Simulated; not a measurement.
# WO: magnetic states, part 3 of 3

The task, for WO: relax the cell, then find which magnetic order is lowest.

DFT PBEsol, scalar-relativistic, plane waves, PAW. The steps go on from the part before.

### Step 4. The relaxation

File input.yaml:

```yaml
crystal:
  lattice:
    - [0.0, 2.3226114947, 2.3226114947]
    - [2.3226114947, 0.0, 2.3226114947]
    - [2.3226114947, 2.3226114947, 0.0]
  atoms:
    - { symbol: W, position: [0.0, 0.0, 0.0] }
    - { symbol: O, position: [0.25, 0.25, 0.25] }
basis:
  ecutwfc: 420
kpoints:
  mp_grid: { grid: [16, 16, 16] }
hamiltonian:
  xc: pbesol
scf:
  occupations: { method: gaussian, width: 0.1 }
output:
  forces: true
  stress: true
  eigenvalues: true
relax:
  adjacent_minimum: "off"
  f_tol: 0.01
  max_steps: 80
  cell: { stress_tol: 0.05 }
```

Run with:

```sh
> dft run input.yaml --threads 1 --pin off --max-ram 2560MiB --backend cpu --events-out ev --progress --plain --runs-dir out
```

Standard output, shortened:

```text
Warning: RAYON_NUM_THREADS=1 ignored (pool sized by the plan → 1); use --threads N
[...]
Pseudopotentials: kind: paw
Pseudopotential: W, paw, valence charge 14, recommended cutoff 420 eV (normal), W.paw
Pseudopotential: O, paw, valence charge 6, recommended cutoff 420 eV (normal), O.paw
Functional definition: PBEsol
[...]
Crystal: 2 atoms, lattice volume = 25.059 Å³
[...]
  cell:  # Å, volume = 25.0865 Å³
    - [-3.0572232197373535e-34, 2.323468682337417, 2.323468682337417]
    - [2.323468682337417, -1.5795653301976327e-33, 2.323468682337417]
    - [2.323468682337417, 2.323468682337417, -1.7833802115134564e-33]
  atoms:
    - { symbol: W, position: [1.4597530325964489e-34, -2.2544114882110836e-34, -2.168035569122537e-34] }
    - { symbol: O, position: [0.24999999999999997, 0.24999999999999997, 0.24999999999999997] }
```

Wall time 18 s (1 thread of Intel Xeon Platinum 8488C (Sapphire Rapids), shared host); peak memory 0.43 GiB.

Relaxation path:

| step | energy from step 1 (eV/cell) | largest force component (eV/Å) | pressure (GPa) | volume (Å³) |
| --- | --- | --- | --- | --- |
| 1 | 0.0000 | 0.0000 | 0.27 | 25.06 |
| 2 | 0.0001 | 0.0000 | -0.03 | 25.09 |
| 3 | -0.0001 | 0.0000 | -0.02 | 25.09 |

Step 1 is the start. Step 3 repeats the geometry before it on a plane-wave basis chosen anew for that cell, so its energy need not be comparable with the rows above.

Lengths and angles in the start's conventional setting:

|  | before | after | change |
| --- | --- | --- | --- |
| a (Å) | 4.645 | 4.647 | 0.0 % |
| b (Å) | 4.645 | 4.647 | 0.0 % |
| c (Å) | 4.645 | 4.647 | 0.0 % |
| volume (Å³/atom) | 12.53 | 12.54 | +0.1 % |
| shortest distance (Å) | 2.011 | 2.012 | 0.0 % |
| space group (0.01 Å) | F-43m | F-43m | same |

The run keeps the 24 symmetry operations of the start, so it could not have lowered the symmetry.

### Step 5. Magnetic start: large parallel starting moments

File input.yaml:

```yaml
crystal:
  lattice:
    - [0.0, 2.3234686823, 2.3234686823]
    - [2.3234686823, 0.0, 2.3234686823]
    - [2.3234686823, 2.3234686823, 0.0]
  atoms:
    - { symbol: W, position: [0.0, 0.0, 0.0], spin: 2.5 }
    - { symbol: O, position: [0.25, 0.25, 0.25] }
basis:
  ecutwfc: 420
kpoints:
  mp_grid: { grid: [16, 16, 16] }
hamiltonian:
  xc: pbesol
scf:
  occupations: { method: gaussian, width: 0.1 }
  lower_state_search: "off"
output:
  forces: true
  stress: true
  eigenvalues: true
  populations: true
magnetization:
  spin_polarized: true
```

Run with:

```sh
> dft run input.yaml --threads 1 --pin off --max-ram 2560MiB --backend cpu --events-out ev --progress --plain --runs-dir out
```

Standard output, shortened:

```text
Warning: RAYON_NUM_THREADS=1 ignored (pool sized by the plan → 1); use --threads N
[...]
[... 4 set-up lines as earlier in the session ...]
[...]
Crystal: 2 atoms, lattice volume = 25.087 Å³
Basis set: ecut = 420 eV, 531 PW (Γ), exchange–correlation on 48×48×48 points (8 copies of the dense FFT grid, shifted against one another)
[...]
WARN: the starting moments were not kept: the SCF closed with an absolute magnetisation of 4.5e-6 μB, where they sum to 2.5 μB in size (1 site). That is at most 0.1 of that sum. Measured as dr2_m measures the in/out step, that magnetisation stands 3.0e-12 eV from none, at or under the [...]
--- Stress (GPa, compression-positive) ---
       -0.024834       0.000000      -0.000000
       -0.000000      -0.024834      -0.000000
        0.000000      -0.000000      -0.024834
  P = ⅓ Tr σ = -0.0248 GPa (-0.248 kbar)
--- Band table (eV; the first three rows and the last of 290) ---
  k-point 0 ↑: bands = ["-57.7512", "-21.8831", "-21.8831", "-21.8831", "-4.9980", "8.5281", "8.5281", "8.5281", "14.4677", "17.0407", "17.0407", "21.2556", "21.2556", "21.2556", "30.8347", "30.8347"]
[...]
--- Löwdin populations: 2 sites ---
  site symbol       q [e]    m [muB]
     0      W     13.3002    -0.0000
     1      O      6.5278    -0.0000
  spilling = 0.008600 (of n_electrons = 20.000000)
```

Wall time 14 s (1 thread of Intel Xeon Platinum 8488C (Sapphire Rapids), shared host); peak memory 0.46 GiB.

Read-out: -5407.6615 eV/atom at zero smearing, pressure -0.02 GPa and no gap on the mesh. The moments have vanished. The log warns that the starting moments were lost.

### Step 6. Magnetic start: antiferromagnetic, doubled cell, propagation vector (0, 0, 1/2)

File input.yaml:

```yaml
crystal:
  lattice:
    - [0.0, 2.3234686823, 2.3234686823]
    - [2.3234686823, 0.0, 2.3234686823]
    - [4.6469373647, 4.6469373647, 0.0]
  atoms:
    - { symbol: W, position: [0.0, 1.0, 1.0], spin: 1.0 }
    - { symbol: O, position: [0.25, 0.25, 0.125] }
    - { symbol: W, position: [0.0, 1.0, 0.5], spin: -1.0 }
    - { symbol: O, position: [0.25, 0.25, 0.625] }
basis:
  ecutwfc: 420
kpoints:
  mp_grid: { grid: [16, 16, 8] }
hamiltonian:
  xc: pbesol
scf:
  occupations: { method: gaussian, width: 0.1 }
  lower_state_search: "off"
output:
  forces: true
  stress: true
  eigenvalues: true
  populations: true
magnetization:
  spin_polarized: true
```

Run with:

```sh
> dft run input.yaml --threads 1 --pin off --max-ram 2560MiB --backend cpu --events-out ev --progress --plain --runs-dir out
```

Standard output, shortened:

```text
Warning: RAYON_NUM_THREADS=1 ignored (pool sized by the plan → 1); use --threads N
[...]
[... 4 set-up lines as earlier in the session ...]
[...]
Crystal: 4 atoms, lattice volume = 50.173 Å³
Basis set: ecut = 420 eV, 1007 PW (Γ), exchange–correlation on 48×48×90 points (8 copies of the dense FFT grid, shifted against one another)
[...]
WARN: the starting moments were not kept: the SCF closed with an absolute magnetisation of 6.1e-6 μB, where they sum to 2 μB in size (2 sites). That is at most 0.1 of that sum. Measured as dr2_m measures the in/out step, that magnetisation stands 3.8e-12 eV from none, at or under the [...]
  atom   3  W     -0.00000074    -0.00000074     0.00000074
  atom   4  O     -0.00000065    -0.00000065     0.00000065
[...]
--- Stress (GPa, compression-positive) ---
       -0.024827      -0.000009       0.000009
       -0.000009      -0.024827       0.000009
        0.000009       0.000009      -0.024827
  P = ⅓ Tr σ = -0.0248 GPa (-0.248 kbar)
--- Band table (eV; the first three rows and the last of 426) ---
[... band rows left out ...]
[...]
--- Löwdin populations: 4 sites ---
  site symbol       q [e]    m [muB]
     0      W     13.3002     0.0000
     1      O      6.5278     0.0000
     2      W     13.3002    -0.0000
     3      O      6.5278    -0.0000
  spilling = 0.008600 (of n_electrons = 40.000000)
```

It took 68 s on 1 thread of Intel Xeon Platinum 8488C (Sapphire Rapids), shared host; peak memory 0.76 GiB.

Result: -5407.6615 eV/atom at zero smearing, pressure -0.02 GPa and no gap on the mesh. The moments have vanished. The log warns that the starting moments were lost.

### Step 7. The magnetic starts in order of energy

All runs keep the base geometry. A propagation vector, in units of the reciprocal vectors, doubles the cell. Energies are extrapolated to zero smearing. The moments by site are integrated in spheres around the atoms, sized by the neighbour distance.

```csv
start,ends,energy above the lowest (meV/atom),site moments (μB),gap on the mesh (eV),pressure (GPa),CPU time
no spin,non-magnetic (imposed),0.00,none,metal,0.0,18 s
large parallel starting moments,non-magnetic,0.00,none over 0.05,metal,0.0,14 s
"antiferromagnetic, doubled cell, propagation vector (0, 0, 1/2)",non-magnetic,0.00,none over 0.05,metal,0.0,69 s
```

### Step 8. Summary of results

What follows sums up all 3 parts. Changes of volume or cell count from the first structure of part 1.

| quantity | value |
| --- | --- |
| relaxed cell (conventional) | a = 4.647 Å, b = 4.647 Å, c = 4.647 Å, α = 90.00°, β = 90.00°, γ = 90.00° |
| space group (0.01 Å) | F-43m (No. 216) |
| volume | 12.54 Å³/atom |
| formation energy (elements from runs with the same settings, not shown) | -0.24 eV/atom |
| magnetic state | non-magnetic from all starts in the table |

The cell grew by 21.3 % in volume on relaxing. All starts in the table end without moments: as far as tried, the cell is non-magnetic at this level. Spin-orbit coupling is left out for W.
